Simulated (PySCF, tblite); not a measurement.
# C5H10GeO3: geometry, infrared bands and NMR shifts

What infrared bands and NMR shifts should C5H10GeO3 (`C=CCO[C@H]1C[O][GeH2][O]1`) show?

Computed with tblite 0.8.0 and PySCF 2.14.0, with density-fitted response routines of our own, on a single molecule in the gas phase. Atoms are numbered from 0 throughout.

## Step 1: The molecule as given

19 atoms, charge 0, multiplicity 1; geometry from: force field or distance geometry start.

Bonds of the start (Å): C0–C1 1.34, C1–C2 1.49, C2–O3 1.43, O3–C4 1.42, C4–C5 1.55, C5–O6 1.40, O6–Ge7 1.77, Ge7–O8 1.78, O8–C4 1.41, C0–H9 1.07, C0–H10 1.09, C1–H11 1.08, C2–H12 1.12, C2–H13 1.12, C4–H14 1.11, C5–H15 1.12, C5–H16 1.11, Ge7–H17 1.56, Ge7–H18 1.55.

## Step 2: Optimising the geometry with GFN2-xTB

The job: settings as JSON, then the geometry in Å.

```
{"job": {"kind": "relax", "xc": "GFN2-xTB", "basis": "xTB"}, "charge": 0, "multiplicity": 1}
C      3.488100     0.199100    -0.250900
C      2.618800    -0.672600    -0.788200
C      1.292100    -0.935600    -0.154600
O      0.511300     0.258500    -0.220600
C     -0.786400     0.011300     0.306300
C     -1.452700     1.370300     0.620900
O     -2.832700     1.232000     0.782900
Ge    -3.190100    -0.120500    -0.294100
O     -1.546300    -0.690300    -0.649100
H      4.442600     0.363500    -0.709800
H      3.220100     0.760300     0.642700
H      2.906500    -1.231200    -1.667800
H      1.432400    -1.255700     0.906200
H      0.794500    -1.754700    -0.727700
H     -0.751500    -0.567300     1.250400
H     -1.013500     1.785500     1.569600
H     -1.250700     2.101400    -0.193200
H     -4.002400    -1.226500     0.445600
H     -3.889900     0.381800    -1.583900
```

Started as:

```console
$ OMP_NUM_THREADS=1 python probes_run.py task.json out
```

One launch serves the whole session: the jobs run in the order shown.

Log:

```text
step      E/eV     max force
  0    -814.00009    2.076
  1    -814.18522    1.531
  2    -814.27034    0.782
  3    -814.30864    0.512
  4    -814.32729    0.228
  5    -814.33294    0.196
  6    -814.33811    0.171
  7    -814.34147    0.185
  8    -814.34475    0.151
  9    -814.34660    0.114
 10    -814.34805    0.107
 11    -814.34967    0.131
 12    -814.35198    0.160
 13    -814.35473    0.142
 14    -814.35726    0.104
 15    -814.35922    0.106
 16    -814.36106    0.116
 17    -814.36348    0.118
 18    -814.36690    0.152
 19    -814.37117    0.179
 20    -814.37569    0.175
 21    -814.38017    0.157
 22    -814.38446    0.137
 23    -814.38849    0.141
 24    -814.39205    0.158
 25    -814.39482    0.128
 26    -814.39723    0.101
 27    -814.39970    0.125
 28    -814.40195    0.106
 29    -814.40355    0.079
 30    -814.40455    0.081
 31    -814.40532    0.141
 32    -814.40647    0.123
 33    -814.40848    0.095
 34    -814.40971    0.080
 35    -814.41114    0.095
 36    -814.41260    0.106
 37    -814.41433    0.098
 38    -814.41601    0.085
 39    -814.41776    0.089
 40    -814.41995    0.138
 41    -814.42282    0.155
 42    -814.42570    0.125
 43    -814.42769    0.082
 44    -814.42733    0.204
 45    -814.42922    0.063
 46    -814.42977    0.057
 47    -814.43275    0.091
 48    -814.43464    0.128
 49    -814.43808    0.136
 50    -814.44156    0.113
 51    -814.44428    0.196
 52    -814.44413    0.221
 53    -814.44949    0.120
 54    -814.45159    0.094
 55    -814.45482    0.139
 56    -814.45708    0.100
 57    -814.45995    0.125
 58    -814.46415    0.152
 59    -814.46866    0.155
 60    -814.47245    0.122
 61    -814.47143    0.216
 62    -814.47639    0.128
 63    -814.47758    0.106
 64    -814.47899    0.064
 65    -814.48015    0.073
 66    -814.48128    0.078
 67    -814.48220    0.069
 68    -814.48282    0.044
 69    -814.48335    0.050
 70    -814.48392    0.051
 71    -814.48455    0.066
 72    -814.48522    0.063
 73    -814.48598    0.069
 74    -814.48683    0.056
 75    -814.48764    0.059
 76    -814.48830    0.055
 77    -814.48886    0.064
 78    -814.48949    0.066
 79    -814.49028    0.068
 80    -814.49117    0.074
 81    -814.49205    0.065
 82    -814.49287    0.065
 83    -814.49357    0.056
 84    -814.49415    0.053
 85    -814.49469    0.058
 86    -814.49537    0.063
 87    -814.49629    0.073
 88    -814.49735    0.071
 89    -814.49820    0.053
 90    -814.49878    0.046
 91    -814.49922    0.041
 92    -814.49964    0.043
 93    -814.50003    0.050
 94    -814.50037    0.044
 95    -814.50067    0.038
 96    -814.50101    0.040
 97    -814.50140    0.036
 98    -814.50178    0.041
 99    -814.50215    0.043
100    -814.50259    0.043
101    -814.50315    0.051
102    -814.50382    0.051
103    -814.50455    0.076
104    -814.50539    0.071
105    -814.50635    0.075
106    -814.50744    0.089
107    -814.50849    0.084
108    -814.50941    0.092
109    -814.51014    0.058
110    -814.51088    0.058
111    -814.51157    0.056
112    -814.51221    0.060
113    -814.51274    0.064
114    -814.51332    0.054
115    -814.51383    0.051
116    -814.51431    0.051
117    -814.51479    0.061
118    -814.51533    0.065
119    -814.51592    0.068
120    -814.51647    0.062
121    -814.51698    0.053
122    -814.51743    0.065
123    -814.51791    0.051
124    -814.51837    0.056
125    -814.51880    0.045
126    -814.51931    0.050
127    -814.51999    0.055
128    -814.52099    0.091
129    -814.52243    0.118
130    -814.52428    0.106
131    -814.52582    0.096
132    -814.52624    0.137
133    -814.52750    0.112
134    -814.52807    0.049
135    -814.52886    0.046
136    -814.53016    0.094
137    -814.53127    0.110
138    -814.53281    0.093
139    -814.53448    0.092
140    -814.53622    0.100
141    -814.53753    0.138
142    -814.53858    0.183
143    -814.54062    0.094
144    -814.54305    0.072
145    -814.54696    0.105
146    -814.55029    0.153
147    -814.55293    0.164
148    -814.55711    0.180
149    -814.56052    0.227
150    -814.56373    0.326
151    -814.56669    0.190
152    -814.56407    0.585
153    -814.57228    0.119
154    -814.57354    0.176
155    -814.57541    0.172
156    -814.57699    0.106
157    -814.57814    0.122
158    -814.57975    0.108
159    -814.58076    0.080
160    -814.58162    0.074
161    -814.58253    0.074
162    -814.58354    0.136
163    -814.58426    0.068
164    -814.58492    0.059
165    -814.58545    0.067
166    -814.58596    0.064
167    -814.58668    0.076
168    -814.58754    0.084
169    -814.58861    0.082
170    -814.58992    0.154
171    -814.59124    0.091
172    -814.59037    0.404
173    -814.59299    0.076
174    -814.59362    0.053
175    -814.59474    0.093
176    -814.59525    0.058
177    -814.59629    0.042
178    -814.59687    0.067
179    -814.59729    0.047
180    -814.59761    0.127
181    -814.59804    0.043
182    -814.59831    0.038
183    -814.59858    0.040
184    -814.59889    0.045
185    -814.59913    0.065
186    -814.59935    0.050
187    -814.59963    0.040
188    -814.60001    0.047
189    -814.60051    0.056
190    -814.60131    0.058
191    -814.60224    0.083
192    -814.60127    0.290
193    -814.60393    0.105
194    -814.60483    0.080
195    -814.60478    0.399
196    -814.60762    0.057
197    -814.60869    0.051
198    -814.60759    0.353
199    -814.61065    0.050
200    -814.61146    0.050
201    -814.61112    0.174
202    -814.61325    0.067
203    -814.61386    0.060
204    -814.61488    0.094
205    -814.61593    0.084
206    -814.61648    0.107
207    -814.61735    0.097
208    -814.61760    0.080
209    -814.61784    0.070
210    -814.61805    0.053
211    -814.61817    0.056
212    -814.61834    0.063
213    -814.61850    0.064
214    -814.61874    0.054
215    -814.61902    0.043
216    -814.61937    0.040
217    -814.61978    0.046
218    -814.62019    0.058
219    -814.62059    0.046
220    -814.62103    0.045
221    -814.62147    0.040
222    -814.62179    0.035
223    -814.62196    0.026
224    -814.62204    0.018
225    -814.62210    0.019
226    -814.62215    0.016
227    -814.62225    0.023
228    -814.62232    0.028
229    -814.62237    0.022
230    -814.62239    0.015
231    -814.62241    0.008
```

Hardware: 1 thread of Arm Neoverse N1, shared host.

The steps of the relaxation: (not every step is listed)

```csv
step,energy from step 0 (eV),largest force (eV/Å)
0,0.0000,2.0756
1,-0.1851,1.5310
2,-0.2703,0.7816
3,-0.3085,0.5123
4,-0.3272,0.2278
5,-0.3329,0.1958
6,-0.3380,0.1711
7,-0.3414,0.1848
8,-0.3447,0.1505
29,-0.4035,0.0788
50,-0.4415,0.1131
71,-0.4845,0.0660
92,-0.4995,0.0435
113,-0.5127,0.0637
134,-0.5280,0.0489
155,-0.5753,0.1716
176,-0.5952,0.0577
197,-0.6086,0.0508
218,-0.6201,0.0576
226,-0.6221,0.0157
227,-0.6222,0.0234
228,-0.6222,0.0282
229,-0.6223,0.0224
230,-0.6223,0.0147
231,-0.6223,0.0083
```

Distances of close pairs at the start and the end, largest changes first:

```csv
bond,before (Å),after (Å),change (Å)
Ge7–H17,1.559,1.499,-0.060
Ge7–H18,1.551,1.504,-0.047
C5–H15,1.125,1.093,-0.032
O3–C4,1.422,1.394,-0.028
C0–C1,1.343,1.319,-0.024
C5–H16,1.113,1.091,-0.022
C4–O8,1.408,1.392,-0.016
C2–H13,1.117,1.101,-0.016
```

The end geometry stands in the next job.

## Step 3: Vibrational analysis with GFN2-xTB

The job: settings as JSON, then the geometry in Å.

```
{"job": {"kind": "ir", "xc": "GFN2-xTB", "basis": "xTB"}, "charge": 0, "multiplicity": 1}
C      2.320422     0.317125    -1.507583
C      2.252114    -0.776217    -0.773305
C      1.219611    -1.035392     0.279486
O      0.417206     0.111680     0.495957
C     -0.797571    -0.144149     1.129949
C     -1.453321     1.229717     1.321386
O     -2.028674     1.609690     0.091013
Ge    -2.104348     0.212499    -0.998840
O     -1.621527    -0.909756     0.310647
H      3.080324     0.449489    -2.258164
H      1.618160     1.121859    -1.370620
H      2.955514    -1.588505    -0.900202
H      1.708822    -1.319519     1.225641
H      0.586919    -1.877822    -0.038845
H     -0.656344    -0.677346     2.082268
H     -2.224419     1.173535     2.094030
H     -0.691490     1.958919     1.600942
H     -3.502873    -0.152464    -1.396084
H     -1.088330     0.305907    -2.103209
```

Log:

```text
mode    cm-1     km/mol
  1      29.3      0.05
  2      65.3      0.39
  3     108.6      0.39
  4     117.1     12.23
  5     159.7      5.76
  6     186.3     16.54
  7     283.0      4.80
  8     361.5      6.97
  9     378.0     45.17
 10     451.3      9.68
 11     478.3     90.14
 12     514.6     34.90
 13     545.0     29.16
 14     563.1      3.13
 15     567.7     30.40
 16     606.9     41.78
 17     633.3     80.29
 18     775.1    156.88
 19     787.0     53.97
 20     893.3     13.13
 21     912.1     37.06
 22     932.1     28.89
 23     967.6     24.53
 24     985.9      2.65
 25    1002.9     77.26
 26    1021.6     15.66
 27    1038.0      6.67
 28    1086.7    177.83
 29    1098.7    101.29
 30    1132.1     41.30
 31    1189.4     19.77
 32    1209.3      2.35
 33    1255.7     29.64
 34    1280.5      5.31
 35    1286.1     27.92
 36    1292.9      7.93
 37    1338.4      3.78
 38    1392.8      0.38
 39    1453.4      1.78
 40    1458.8      1.38
 41    1719.1     12.43
 42    1935.4    134.06
 43    1990.9    459.70
 44    2831.5     48.70
 45    2865.4     73.35
 46    2872.2     55.69
 47    2944.0     56.04
 48    2978.8     31.50
 49    3059.2     35.55
 50    3107.0      8.76
 51    3136.5     44.99
```

The strongest bands and the atoms that carry them (share of the mass-weighted mode):

```csv
cm⁻¹,km/mol,atoms
478,90.1,"O8 37 %, O6 17 %, Ge7 17 %"
633,80.3,"O8 25 %, H18 23 %, O6 14 %"
775,156.9,"H18 49 %, H17 49 %"
1003,77.3,"O3 21 %, H11 15 %, H10 11 %"
1087,177.8,"C4 27 %, C5 26 %, O6 13 %"
1099,101.3,"C4 34 %, O3 24 %, C5 11 %"
1935,134.1,"H18 86 %, H17 13 %"
1991,459.7,"H17 85 %, H18 13 %"
```

## Step 4: Shielding tensors: PBE0/pcSseg-1

Same as in step 3 but for these lines:

```diff
@@ -1,2 +1,2 @@
-{"job": {"kind": "ir", "xc": "GFN2-xTB", "basis": "xTB"}, "charge": 0, "multiplicity": 1}
+{"job": {"kind": "nmr", "xc": "PBE0", "basis": "pcSseg-1"}, "charge": 0, "multiplicity": 1}
 C      2.320422     0.317125    -1.507583
```

Method: GIAO PBE0/pcSseg-1 NMR shielding, non-relativistic, gas phase.

Log:

```text
coarse grid: 73576 points
cycle   1  E = -2497.9577841280  dE =  8.166e-01  |g| = 1.374e+00  |ddm| = 4.033e+00
cycle   2  E = -2497.6044413610  dE =  3.533e-01  |g| = 1.949e+00  |ddm| = 2.162e+00
cycle   3  E = -2498.2006912267  dE = -5.962e-01  |g| = 2.163e-01  |ddm| = 1.510e+00
cycle   4  E = -2498.2078145463  dE = -7.123e-03  |g| = 8.526e-02  |ddm| = 1.845e-01
cycle   5  E = -2498.2088160095  dE = -1.001e-03  |g| = 2.099e-02  |ddm| = 6.676e-02
cycle   6  E = -2498.2088868355  dE = -7.083e-05  |g| = 6.405e-03  |ddm| = 1.789e-02
cycle   7  E = -2498.2088933476  dE = -6.512e-06  |g| = 1.030e-03  |ddm| = 5.035e-03
final grid: 156424 points
cycle   8  E = -2498.2088899680  dE =  2.167e-07  |g| = 1.682e-03  |ddm| = 2.684e-03
cycle   9  E = -2498.2088888795  dE =  1.089e-06  |g| = 2.998e-03  |ddm| = 3.267e-03
cycle  10  E = -2498.2088904734  dE = -1.594e-06  |g| = 1.309e-04  |ddm| = 2.084e-03
cycle  11  E = -2498.2088904766  dE = -3.260e-09  |g| = 2.340e-05  |ddm| = 1.075e-04
cycle  12  E = -2498.2088904767  dE = -9.459e-11  |g| = 8.127e-06  |ddm| = 1.819e-05
converged SCF energy = -2498.2088904767

GIAO shielding tensors (ppm)
atom      isotropic    diamagn.    paramagn.     s11        s22        s33       span
  0 C       67.204     255.297    -188.093    -47.929     71.382    178.157    226.086
  1 C       44.509     258.138    -213.630    -73.503     56.245    150.785    224.288
  2 C      117.724     246.432    -128.709     91.993    107.398    153.780     61.788
  3 O      241.167     402.694    -161.527    169.677    249.623    304.200    134.522
  4 C       85.351     244.687    -159.336     64.803     86.857    104.393     39.590
  5 C      111.776     244.508    -132.731     90.784    105.549    138.996     48.212
  6 O      327.047     400.684     -73.637    265.031    332.001    384.109    119.078
  7 Ge    1277.344    2757.696   -1480.352   1221.812   1238.917   1371.304    149.492
  8 O      242.881     404.264    -161.384    188.514    258.582    281.545     93.031
  9 H       26.224      27.890      -1.665     23.879     25.522     29.271      5.391
 10 H       25.885      33.865      -7.980     22.717     24.348     30.590      7.873
 11 H       25.600      29.174      -3.574     24.007     25.709     27.084      3.077
 12 H       27.508      30.360      -2.852     22.718     26.078     33.728     11.010
 13 H       26.924      32.021      -5.097     22.083     27.206     31.485      9.402
 14 H       26.446      31.157      -4.710     22.680     25.009     31.651      8.971
 15 H       27.821      28.902      -1.082     22.455     25.933     35.073     12.619
 16 H       27.401      30.121      -2.721     23.444     25.966     32.792      9.348
 17 H       26.150      28.380      -2.230     19.544     19.870     39.036     19.492
 18 H       25.919      30.148      -4.229     18.532     21.776     37.449     18.918
```

Run time: 93 s. Hardware: 1 thread of Arm Neoverse N1, shared host; peak memory 1.1 GiB.

The references, computed at this level on geometries of the same kind, shield at (ppm): 1H TMS 31.72, 13C TMS 186.9, 17O H2O 336.1, 73Ge GeMe4 1331. Their shielding less the atom's gives the shift. The references are single molecules in the gas phase, so shifts against H2O, NH3, PH3, H3PO4 or CFCl3 are not on the usual liquid scales and can be off by tens of ppm.

```csv
atoms,environment,σ (ppm),δ (ppm)
C1,alkene CH,44.5,142.4
C0,terminal =CH2 carbon,67.2,119.7
C4,sp3 carbon bearing two oxygens,85.4,101.6
C5,sp3 CH2 bonded to O,111.8,75.1
C2,allylic sp3 CH2 bonded to O,117.7,69.2
H11,hydrogen on an alkene CH,25.60,6.12
H10,hydrogen on a terminal =CH2 carbon,25.89,5.83
H18,"hydrogen on a germanium bonded to 2 O, in a 5-membered ring",25.92,5.80
H17,"hydrogen on a germanium bonded to 2 O, in a 5-membered ring",26.15,5.57
H9,hydrogen on a terminal =CH2 carbon,26.22,5.49
H14,hydrogen on an sp3 carbon bearing two oxygens,26.45,5.27
H13,hydrogen on an allylic sp3 CH2 bonded to O,26.92,4.79
H16,hydrogen on an sp3 CH2 bonded to O,27.40,4.32
H12,hydrogen on an allylic sp3 CH2 bonded to O,27.51,4.21
H15,hydrogen on an sp3 CH2 bonded to O,27.82,3.90
O3,ether oxygen,241.2,94.9
O8,"oxygen bonded to C, Ge, in a 5-membered ring",242.9,93.2
O6,"oxygen bonded to C, Ge, in a 5-membered ring",327.0,9.0
Ge7,"germanium bonded to 2 O, 2 H, in a 5-membered ring",1277,54
```

The run also stored atomic charges by several schemes (e):

```csv
atoms,Mulliken,IAO,Hirshfeld,ESP fit
C0,-0.13,-0.32,-0.11,-0.47
C1,-0.29,-0.14,-0.05,-0.08
C2,0.11,-0.06,0.00,0.05
O3,-0.52,-0.40,-0.12,-0.28
C4,0.23,0.24,0.09,0.16
C5,0.21,-0.07,-0.02,-0.01
O6,-0.71,-0.62,-0.26,-0.47
Ge7,0.88,1.05,0.49,0.77
O8,-0.68,-0.62,-0.26,-0.47
```

Mayer bond orders: C0–C1 1.99, C1–C2 1.05, C2–O3 0.90, O3–C4 0.91, C4–C5 1.01, C5–O6 0.91, O6–Ge7 0.85, Ge7–O8 0.80, O8–C4 0.94.

Ring of atoms C4, C5, O6, Ge7, O8: NICS(0) -7.9, NICS(1) -3.4, NICS(1)zz -7.1 ppm (means of both faces).

## Step 5: Outcome

| quantity | value |
| --- | --- |
| strongest single infrared mode (GFN2-xTB) | 1991 cm⁻¹, 460 km/mol |
| zero-point energy (GFN2-xTB) | 87.6 kcal/mol |
| 13C shifts against TMS (PBE0/pcSseg-1) | 142.4, 119.7, 101.6, 75.1, 69.2 ppm |
| 1H shifts against TMS (PBE0/pcSseg-1) | 6.12, 5.83, 5.80, 5.57, 5.49, 5.27, 4.79, 4.32, 4.21, 3.90 ppm |
| 17O shifts against H2O (PBE0/pcSseg-1) | 94.9, 93.2, 9.0 ppm |
| 73Ge shifts against GeMe4 (PBE0/pcSseg-1) | 54 ppm |

**Reading.** Over 231 steps the energy fell by 0.622 eV; of the close pairs, Ge7–H17 changed most, 1.559 to 1.499 Å. All 51 modes are real, so the xTB geometry is a minimum. The strongest single mode, at 1991 cm⁻¹, moves mainly H17. GFN2-xTB is a fitted tight-binding method: band positions and strengths are rough. Its intensities can rank the bands wrongly. The most deshielded carbon is C1 (alkene CH), at 142.4 ppm: as expected for a trigonal carbon in a double bond. The most deshielded hydrogen is H11 (hydrogen on an alkene CH), at 6.12 ppm: attached to an sp2 carbon and in the plane of the double bond. Spin-orbit coupling is left out, which matters for shieldings and couplings at and beside the heavy atoms.
